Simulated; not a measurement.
# Lu2PN: a single-point run

The task is a single-point run on Lu2PN. The structure is shown as the input types it. The cell is built on a prototype (ordering on rocksalt) and needn't be the phase found in nature.

Computed with an electronic-structure code (density functional or hybrid calculation with the settings of its input, plane waves (as first typed), unless a step's input says otherwise).

1 further run of the same task is left out (for a known fault of the program).

### Step 1. Starting point

The structure is trigonal, space group R-3m (No. 166). The conventional cell has a = 3.585 Å, b = 3.585 Å, c = 18.099 Å, α = 90.00°, β = 90.00°, γ = 120.00°. N (site symmetry -3m) has 6 Lu at 2.45 Å as nearest neighbours. Around P (site symmetry -3m) lie 6 Lu at 2.68 Å. Lu (site symmetry 3m) has 3 N at 2.45 Å and 3 P at 2.68 Å as nearest neighbours.

The input asks for a charge of -1 e on the cell.

Structure file:

```
N P Lu
1.0
     1.79246    1.03488    6.03304
    -1.79246    1.03488    6.03304
     0.00000   -2.06976    6.03304
N P Lu
1 1 2
Cartesian
  1.7925 1.0349 6.0330
  0.0000 0.0000 9.0496
  0.0000 0.0000 4.7210
  0.0000 0.0000 13.3781
```

### Step 2. Input and run

Contents of input.yaml:

```yaml
crystal:
  lattice:
    - [1.7924633145, 1.0348791771, 6.0330353937]
    - [-1.7924633145, 1.0348791771, 6.0330353937]
    - [0.0, -2.0697583543, 6.0330353937]
  atoms:
    - { symbol: "N", position: [1.0, 0.0, 0.0] }
    - { symbol: P, position: [0.5, 0.5, 0.5] }
    - { symbol: Lu, position: [0.2608427802, 0.2608427802, 0.2608427802] }
    - { symbol: Lu, position: [0.7391572198, 0.7391572198, 0.7391572198] }
kpoints:
  mp_grid: { grid: [6, 6, 6] }
hamiltonian:
  xc: pbe
scf:
  occupations: { method: fermi_dirac, width: 0.02 }
  n_extra_bands: 5
  max_iter: 71
output:
  forces: true
  stress: true
  eigenvalues: true
total_charge: -1
```

Launch:

```bash
> dft run input.yaml --threads 4 --pin off --max-ram 3686MiB --backend cpu --events-out ev --progress --plain --runs-dir out
```

What happens when this is run?

This run ends as converged. That alone doesn't make the input a sound one.

The suspect setting: total_charge is -1. The typed charge changes the electron count, so this is no longer the system that was meant.

The test: delete total_charge (the default then holds).

Of two timed runs behind this (inputs of 4 atoms), the shorter took 1.7 s of wall time and the longer 2.3 s, on 4 threads of Arm Neoverse V1. Of these: PBE single point, 1.7 s. The hosts were shared, so the times are rough. The program was a development build.
